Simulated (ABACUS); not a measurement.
Crystal: WS.

```
CELL_PARAMETERS angstrom
3.44485 0.00000 0.00000
0.00000 3.44485 0.00000
0.00000 0.00000 3.44485
ATOMIC_POSITIONS crystal
W 0.50000 0.50000 0.50000
S 0.00000 0.00000 0.00000
```

The cell was built by a generator and needn't be a form met in nature.

- Program: ABACUS 3.10.1
- Task: single point
- Functional: PBE
- Potentials or basis: PseudoDojo NC SR 0.4.1 PBE standard
- Cutoff: 1007 eV
- Density cutoff: 4027 eV
- Basis: plane waves
- k mesh: 8 × 8 × 8
- Occupations: fermi-dirac, width 0.05 eV
- Spin: no spin polarisation

On this cell: pressure -35.6 GPa; largest force zero by symmetry; band gap on the k mesh none (metal or under the smearing width).

The same run follows on a disturbed copy (atoms moved at random, drawn with an rms of 0.05 Å):

```
W S
1.0
     3.44485    0.00000    0.00000
     0.00000    3.44485    0.00000
     0.00000    0.00000    3.44485
W S
1 1
Direct
  0.50260 0.49535 0.50050
  0.01259 0.00206 0.00004
```

**Question.** What does the disturbed cell give?

**Answer.** The energy (extrapolated to zero smearing) moves by -1.8 meV/atom; pressure -35.6 GPa; largest force 0.167 eV/Å; band gap on the k mesh none (metal or under the smearing width).

Forces in eV/Å, atoms in the order of the input:
```
W   -0.138 -0.093  0.006
S    0.138  0.093 -0.006
```

The energy falls, though the first cell shows no forces: that form is unstable against this distortion, unless noise or another electronic state is at work.

Caveats: the pressure on the cell as given is tens of GPa (some runs); the cell as given lies far from equilibrium (some runs).

Of two timed runs behind this (PBE single point; inputs of 2 atoms), the shorter needed 2.8 s of wall time and the longer 17 s, on 4 MPI ranks of AMD EPYC 9R45 (Zen 5). Launch command: `OMP_NUM_THREADS=1 mpirun -np 4 abacus > log`. The hosts were shared with other jobs.
